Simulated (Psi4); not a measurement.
**SiHBr (SMILES [SiH]Br): SCAN/def2-SVP (density fitting with cc-pvqz-jkfit, sweep point 5)**

Aim: the vertical ionisation energy of SiHBr at SCAN/def2-SVP (density fitting with cc-pvqz-jkfit, sweep point 5), from 2 runs. 

Program for the calculation: Psi4 1.11.

2 further runs of the same task are left out: 2 for a known fault of the program.

### Step 1. The structure to begin with

The species is SiHBr (3 atoms), meant as a singlet with charge 0. SMILES: `[SiH]Br`. The shape is that of a PBE0-D4/def2-TZVP optimisation.

Bond lengths: Si1–Br2 2.245 Å, Si1–H3 1.527 Å. Angles: Br2–Si1–H3 94.0°.

### Step 2. A single-point energy at SCAN/def2-SVP (density fitting with cc-pvqz-jkfit, sweep point 5)

brhsi.dat

```
memory 1600 MB

molecule {
  0 1
  Si    -0.624700     0.521900    -0.296100
  Br     1.340900     0.401500     0.781400
  H     -0.727100    -0.988300    -0.498600
  symmetry c1
}

set {
  basis def2-SVP
  reference rks
  puream true
  scf_type df
  dft_radial_points 99
  dft_spherical_points 590
  df_basis_scf cc-pvqz-jkfit
}

energy_value, wavefunction = energy("scan", return_wfn=True)
```

Command:

```sh
$ psi4 -i brhsi.dat -o brhsi.out -n 1
```

brhsi.out:

```text
[...]
  Running in c1 symmetry.
[...]
  Nuclear repulsion =  126.973584171130398
[...]
  Multiplicity = 1
[...]
  Nalpha       = 25
  Nbeta        = 25
[...]
    Number of basis functions: 55
[...]
   @DF-RKS iter   1: -2863.68227693973131   -1.30351e+00   2.58574e-02 ADIIS/DIIS
[...]
   @DF-RKS iter   9: -2864.02364005385971   -1.87219e-08   5.27744e-07 DIIS
[...]
    Orbital Energies [Eh]
    ---------------------
    Doubly Occupied:
       1A   -482.204527     2A    -65.891553     3A    -62.273898
       4A    -56.079515     5A    -56.078765     6A    -56.077660
       7A     -8.636742     8A     -6.440593     9A     -6.436366
      10A     -6.431693    11A     -5.257552    12A     -3.607503
      13A     -3.602611    14A     -3.596820    15A     -2.535940
      16A     -2.535223    17A     -2.531824    18A     -2.528576
      19A     -2.528068    20A     -0.748840    21A     -0.474663
      22A     -0.341944    23A     -0.303463    24A     -0.293637
      25A     -0.223693
[...]
  @DF-RKS Final Energy: -2864.02364005385971
   => Energetics <=
    Nuclear Repulsion Energy =            126.9735841711303976
    One-Electron Energy =               -4236.8605737497791779
    Two-Electron Energy =                1358.6467029736572840
    DFT Exchange-Correlation Energy =    -112.7833534488686240
    Empirical Dispersion Energy =           0.0000000000000000
    VV10 Nonlocal Energy =                  0.0000000000000000
    Total Energy =                      -2864.0236400538597081
[...]
 Multipole Moments:
 ------------------------------------------------------------------------------------
     Multipole            Electronic (a.u.)      Nuclear  (a.u.)        Total (a.u.)
 ------------------------------------------------------------------------------------
 L = 1.  Multiply by 2.5417464519 to convert [e a0] to [Debye]
 Dipole X            :          6.5119121           -6.8355258           -0.3236138
 Dipole Y            :          1.0351341           -1.1682352           -0.1331011
 Dipole Z            :          0.0000000            0.0000000            0.0000000
 Magnitude           :                                                    0.3499168
[...]
```

It took 12 s on 1 thread of AMD EPYC 7R43 (Zen 3), shared host; peak memory 0.71 GiB.

### Step 3. The doublet cation, same level

job.dat

```
memory 1600 mb

molecule molecule1 {
  1 2
  Si    -0.624700     0.521900    -0.296100
  Br     1.340900     0.401500     0.781400
  H     -0.727100    -0.988300    -0.498600
  symmetry c1
}

set globals {
  reference uks
  puream true
  scf_type df
  dft_radial_points 99
  dft_spherical_points 590
  df_basis_scf cc-pvqz-jkfit
  maxiter 150
}

result, w = energy('scan/def2-SVP', return_wfn=True)
```

Command:

```sh
$ psi4 job.dat job.out -n 1
```

job.out:

```text
[...]
  Running in c1 symmetry.
[...]
  Nuclear repulsion =  126.973584171130398
[...]
  Multiplicity = 2
[...]
  Nalpha       = 25
  Nbeta        = 24
[...]
    Number of basis functions: 55
[...]
   @DF-UKS iter   1: -2863.34830275578588   -9.69539e-01   2.55599e-02 DIIS/ADIIS
[...]
   @DF-UKS iter  11: -2863.68751483726783   -1.45019e-08   4.19081e-07 DIIS
[...]
   @S^2 Observed:                7.589825233E-01
[...]
    Orbital Energies [Eh]
    ---------------------
    Alpha Occupied:
       1A   -482.465258     2A    -66.196782     3A    -62.533795
       4A    -56.340433     5A    -56.338170     6A    -56.338123
       7A     -8.896157     8A     -6.701155     9A     -6.693392
      10A     -6.692704    11A     -5.559017    12A     -3.908941
      13A     -3.904274    14A     -3.901303    15A     -2.795707
      16A     -2.793731    17A     -2.793459    18A     -2.787451
      19A     -2.787427    20A     -1.001880    21A     -0.745260
      22A     -0.602342    23A     -0.551759    24A     -0.539761
      25A     -0.505853
    Alpha Virtual:
[...]
  @DF-UKS Final Energy: -2863.68751483726783
   => Energetics <=
    Nuclear Repulsion Energy =            126.9735841711303976
    One-Electron Energy =               -4223.5803638777788365
    Two-Electron Energy =                1345.3948995474268031
    DFT Exchange-Correlation Energy =    -112.4756346780465748
    Empirical Dispersion Energy =           0.0000000000000000
    VV10 Nonlocal Energy =                  0.0000000000000000
    Total Energy =                      -2863.6875148372678268
[...]
 Multipole Moments:
 ------------------------------------------------------------------------------------
     Multipole            Electronic (a.u.)      Nuclear  (a.u.)        Total (a.u.)
 ------------------------------------------------------------------------------------
 L = 1.  Multiply by 2.5417464519 to convert [e a0] to [Debye]
 Dipole X            :          4.5536500           -6.8355258           -2.2818759
 Dipole Y            :          1.0971772           -1.1682352           -0.0710580
 Dipole Z            :         -0.0000000            0.0000000           -0.0000000
 Magnitude           :                                                    2.2829820
[...]
```

Wall time 23 s (1 thread of AMD EPYC 7R43 (Zen 3), shared host); peak memory 0.7 GiB.

### Step 4. Outcome

At SCAN/def2-SVP (density fitting with cc-pvqz-jkfit, sweep point 5):

| quantity | value |
| --- | --- |
| singlet SiHBr: total energy | -2864.02364 Eh |
| singlet SiHBr: dipole moment | 0.89 D |
| singlet SiHBr: HOMO energy | -6.09 eV |
| singlet SiHBr: LUMO energy | -3.84 eV |
| singlet SiHBr: HOMO–LUMO gap | 2.25 eV |
| doublet cation: total energy | -2863.68751 Eh |
| doublet cation: HOMO energy (highest over α and β) | -13.76 eV |
| doublet cation: LUMO energy (lowest over α and β) | -12.08 eV |
| doublet cation: ⟨S²⟩ | 0.759 |
| vertical ionisation energy (to the doublet cation) | 9.146 eV |

What this shows: Removing an electron at fixed nuclei costs 9.15 eV (882 kJ/mol). −ε(HOMO) before ionisation, 6.09 eV, is 3.06 eV below this ionisation energy.
